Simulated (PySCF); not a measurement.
# C₄H₁₁NSi: runs on many settings, part 2 of 2

PySCF 2.14.0. Atoms count from 0. The steps go on from the part before.

## 6. Spin-spin couplings: PBE/SBKJC-VDZ

Job settings and geometry (Å):

```
{"job": {"kind": "j", "xc": "PBE", "basis": "SBKJC-VDZ", "scf": {"max_cycle": 80}}, "charge": 0, "multiplicity": 1}
Si     2.359005     0.081844     0.104752
N      0.654559     0.041276    -0.018888
C     -0.229829     1.136185     0.304021
C     -1.540610     0.737029    -0.365079
C     -1.593101    -0.762464    -0.074716
C     -0.116801    -1.187205    -0.085095
H      2.745965     1.439395    -0.276003
H      2.855543    -0.938060    -0.820917
H      2.888669    -0.211948     1.450529
H     -0.377714     1.232126     1.390932
H      0.180923     2.074363    -0.070312
H     -1.472852     0.911670    -1.439180
H     -2.399880     1.275493     0.029821
H     -2.183041    -1.310134    -0.807351
H     -2.025922    -0.933298     0.911922
H      0.103723    -1.851537     0.759133
H      0.144366    -1.722706    -1.003481
```

With the program's defaults for keys left out, this is: PBE/SBKJC-VDZ indirect spin-spin coupling, non-relativistic, gas phase.

Output:

```text
final grid: 126848 points
cycle   1  E = -42.2326873514  dE = -2.460e+00  |g| = 1.506e+00  |ddm| = 5.626e+00
cycle   2  E = -41.2037830681  dE =  1.029e+00  |g| = 2.402e+00  |ddm| = 6.405e+00
cycle   3  E = -42.8338059856  dE = -1.630e+00  |g| = 1.674e-01  |ddm| = 4.815e+00
cycle   4  E = -42.8330010963  dE =  8.049e-04  |g| = 1.808e-01  |ddm| = 6.666e-01
cycle   5  E = -42.8419190731  dE = -8.918e-03  |g| = 5.278e-03  |ddm| = 3.251e-01
cycle   6  E = -42.8419307401  dE = -1.167e-05  |g| = 1.469e-03  |ddm| = 2.014e-02
cycle   7  E = -42.8419312604  dE = -5.203e-07  |g| = 6.465e-04  |ddm| = 3.583e-03
cycle   8  E = -42.8419313851  dE = -1.247e-07  |g| = 1.107e-04  |ddm| = 1.666e-03
cycle   9  E = -42.8419313891  dE = -4.054e-09  |g| = 1.848e-05  |ddm| = 3.097e-04
cycle  10  E = -42.8419313892  dE = -1.137e-10  |g| = 4.912e-06  |ddm| = 6.252e-05
converged SCF energy = -42.8419313892

Indirect spin-spin couplings (Hz)
  i      j    bonds     total        FC       PSO       DSO        SD
  0 Si   1 N    1      0.016    -0.000    -0.022     0.040    -0.002
  0 Si   2 C    2      0.029    -0.000     0.020     0.007     0.001
  0 Si   3 C    3      0.015    -0.000    -0.016     0.033    -0.001
  0 Si   4 C    3      0.013     0.000    -0.017     0.034    -0.004
  0 Si   5 C    2      0.024    -0.000     0.016     0.006     0.003
  0 Si   6 H    1     -0.161    -0.000     0.140    -0.251    -0.051
  0 Si   7 H    1     -0.160    -0.001     0.140    -0.249    -0.051
  0 Si   8 H    1     -0.158    -0.000     0.136    -0.238    -0.056
  0 Si   9 H    3      0.063     0.000    -0.007     0.072    -0.001
  0 Si  10 H    3      0.016     0.000     0.020     0.001    -0.005
  0 Si  15 H    3      0.029     0.000     0.014     0.019    -0.004
  0 Si  16 H    3      0.038     0.000     0.006     0.034    -0.003
  1 N    2 C    1     -0.312    -0.000     0.184    -0.097    -0.399
  1 N    3 C    2      0.114    -0.000     0.100    -0.016     0.030
  1 N    4 C    2      0.032    -0.000     0.025    -0.013     0.020
  1 N    5 C    1     -0.491    -0.000     0.048    -0.097    -0.442
  1 N    6 H    2     -0.025     0.001    -0.004    -0.044     0.021
  1 N    7 H    2     -0.055     0.001    -0.030    -0.043     0.017
  1 N    8 H    2     -0.115     0.001    -0.082    -0.035     0.000
  1 N    9 H    2     -0.038    -0.000    -0.063     0.001     0.025
  1 N   10 H    2     -0.122    -0.001    -0.100     0.003    -0.024
  1 N   11 H    3      0.031     0.000     0.007     0.001     0.023
  1 N   12 H    3      0.063     0.000    -0.052     0.104     0.011
  1 N   13 H    3      0.030     0.000    -0.065     0.088     0.007
  1 N   14 H    3      0.005     0.000    -0.062     0.053     0.014
  1 N   15 H    2     -0.098    -0.000    -0.099     0.003    -0.001
  1 N   16 H    2     -0.126    -0.001    -0.130    -0.003     0.008
  2 C    3 C    1     -0.318     0.000    -0.512     0.195         -
  2 C    4 C    2     -0.095     0.000    -0.130     0.036         -
  2 C    5 C    2     -0.149     0.000    -0.166     0.017         -
  2 C    6 H    3      0.010    -0.000    -0.047     0.057         -
  2 C    7 H    3     -0.130    -0.000     0.007    -0.136         -
  2 C    8 H    3     -0.045     0.000    -0.008    -0.038         -
  2 C    9 H    1      1.061    -0.003     0.239     0.826         -
  2 C   10 H    1      1.080     0.001     0.263     0.816         -
  2 C   11 H    2     -0.060     0.001    -0.059    -0.002         -
  2 C   12 H    2     -0.045     0.002    -0.009    -0.037         -
  2 C   13 H    3     -0.131    -0.002     0.129    -0.259         -
  2 C   14 H    3     -0.072    -0.000    -0.040    -0.032         -
  2 C   15 H    3     -0.147     0.000     0.033    -0.180         -
  2 C   16 H    3     -0.180    -0.001     0.082    -0.262         -
  3 C    4 C    1     -0.200     0.000    -0.387     0.187         -
  3 C    5 C    2     -0.080     0.000    -0.110     0.030         -
  3 C    9 H    2     -0.082     0.001    -0.068    -0.015         -
  3 C   10 H    2     -0.077     0.001    -0.031    -0.048         -
  3 C   11 H    1      1.263     0.002     0.487     0.774         -
  3 C   12 H    1      1.302     0.007     0.542     0.753         -
  3 C   13 H    2     -0.027     0.001     0.023    -0.051         -
  3 C   14 H    2     -0.054     0.001    -0.031    -0.024         -
  3 C   15 H    3     -0.107    -0.000     0.130    -0.237         -
  3 C   16 H    3     -0.075     0.000     0.059    -0.134         -
  4 C    5 C    1     -0.037     0.000    -0.231     0.194         -
  4 C    9 H    3     -0.013    -0.000     0.002    -0.015         -
  4 C   10 H    3     -0.133    -0.002     0.139    -0.271         -
  4 C   11 H    2     -0.052     0.001    -0.027    -0.026         -
  4 C   12 H    2     -0.039     0.002     0.019    -0.060         -
  4 C   13 H    1      1.275     0.005     0.525     0.745         -
  4 C   14 H    1      1.283     0.002     0.519     0.762         -
  4 C   15 H    2     -0.035     0.001    -0.014    -0.022         -
  4 C   16 H    2     -0.055     0.001    -0.029    -0.027         -
  5 C    6 H    3     -0.129    -0.001     0.011    -0.139         -
  5 C    7 H    3      0.011     0.000    -0.043     0.053         -
  5 C    8 H    3     -0.035     0.000    -0.010    -0.025         -
  5 C    9 H    3     -0.076    -0.000     0.012    -0.088         -
  5 C   10 H    3     -0.198    -0.001     0.103    -0.299         -
  5 C   11 H    3     -0.034    -0.000     0.014    -0.048         -
  5 C   12 H    3     -0.115    -0.001     0.141    -0.254         -
  5 C   13 H    2     -0.023     0.002     0.003    -0.028         -
  5 C   14 H    2     -0.065     0.001    -0.060    -0.005         -
  5 C   15 H    1      1.062    -0.005     0.266     0.800         -
  5 C   16 H    1      1.048    -0.004     0.250     0.802         -
  6 H    7 H    2     -1.844    -1.631     0.020    -0.233         -
  6 H    8 H    2      4.706     4.898     0.031    -0.223         -
  6 H   10 H    4      0.261    -0.136    -0.420     0.817         -
  6 H   12 H    5     -0.166     0.111     0.278    -0.555         -
  6 H   14 H    5     -0.368    -0.045     0.289    -0.612         -
  6 H   15 H    4     -0.796    -0.418     0.229    -0.607         -
  7 H    8 H    2      5.555     5.744     0.032    -0.221         -
  7 H    9 H    4     -0.381     0.025     0.272    -0.678         -
  7 H   10 H    4      0.327     0.605     0.151    -0.429         -
  7 H   11 H    5     -0.194    -0.019     0.087    -0.263         -
  7 H   12 H    5     -0.228     0.123     0.329    -0.680         -
  7 H   13 H    5     -0.267    -0.034     0.204    -0.437         -
  7 H   14 H    5     -0.293     0.011     0.292    -0.595         -
  7 H   15 H    4      0.800     0.873    -0.026    -0.047         -
  7 H   16 H    4      0.313     0.054    -0.337     0.595         -
  8 H    9 H    4      0.874     0.902    -0.106     0.078         -
  8 H   10 H    4      0.208     0.406     0.108    -0.306         -
  8 H   11 H    5     -0.249     0.061     0.271    -0.582         -
  8 H   13 H    5     -0.361    -0.052     0.296    -0.605         -
  8 H   14 H    5     -0.177     0.009     0.111    -0.297         -
  8 H   15 H    4      0.945     0.859    -0.183     0.269         -
  8 H   16 H    4      0.671     0.931     0.173    -0.433         -
  9 H   10 H    2     -7.924    -7.328     0.608    -1.204         -
  9 H   11 H    3      6.654     7.548     0.677    -1.571         -
  9 H   12 H    3      2.690     2.893    -0.125    -0.078         -
  9 H   13 H    4     -0.872    -0.248     0.546    -1.170         -
  9 H   15 H    4      0.170     0.441    -0.041    -0.230         -
  9 H   16 H    4     -0.681     0.075     0.592    -1.349         -
 10 H   11 H    3      4.216     4.432    -0.143    -0.073         -
 10 H   12 H    3     -0.076     0.392     0.239    -0.708         -
 10 H   13 H    4     -0.197     0.424     0.564    -1.184         -
 10 H   14 H    4     -0.966    -0.304     0.499    -1.161         -
 10 H   15 H    4     -1.105    -0.357     0.564    -1.312         -
 10 H   16 H    4     -1.042    -0.389     0.453    -1.106         -
 11 H   12 H    2     -9.459    -8.843     0.769    -1.385         -
 11 H   13 H    3      5.132     5.330    -0.150    -0.047         -
 11 H   14 H    3      7.500     8.364     0.697    -1.561         -
 11 H   15 H    4     -1.007    -0.330     0.578    -1.254         -
 11 H   16 H    4     -0.309    -0.132    -0.102    -0.076         -
 12 H   13 H    3     -0.090     0.407     0.324    -0.821         -
 12 H   14 H    3      4.755     4.947    -0.143    -0.049         -
 12 H   15 H    4     -0.853    -0.275     0.492    -1.071         -
 12 H   16 H    4     -1.097    -0.462     0.566    -1.202         -
 13 H   14 H    2     -9.938    -9.332     0.767    -1.374         -
 13 H   15 H    3      0.570     1.173     0.396    -0.999         -
 13 H   16 H    3      5.911     6.039    -0.264     0.136         -
 14 H   15 H    3      7.413     7.501    -0.344     0.256         -
 14 H   16 H    3      4.974     5.778     0.580    -1.384         -
 15 H   16 H    2     -7.900    -7.335     0.639    -1.203         -
```

It took 6.9 s on 1 thread of Arm Neoverse V2, shared host; peak memory 0.47 GiB.

It converged, yet the result is unsound: the basis SBKJC-VDZ leaves the core to a potential or lacks core functions, which properties at the nuclei need. Its HOMO lies at -4.35 eV, against -4.32 eV in step 2 (B97-D/6-31G), a different level, so the two don't compare directly.

## 7. Summary of results

The summary covers parts 1 to 2.

| quantity | value |
| --- | --- |
| shieldings of C, H, Si, N (B97-D/6-31G, tetrahydrofuran, a mean where the table joins atoms) | C2 144.6, C3 165.3, H6 28.6, H9 29.9, H11 31.1, Si0 469.7, N1 242.6 ppm |
| lowest singlet (revPBE/def2-SVPD) | 4.60 eV (270 nm), f = 0.013 |
| brightest single state of those computed | state 17, 7.99 eV, f = 0.090 |
| property runs in this session | 5, of which 2 failed and 1 gave unsound results |

Single values in the summary come from the first sound run of each kind (B97-D/6-31G; revPBE/def2-SVPD), which need not be the best level. 
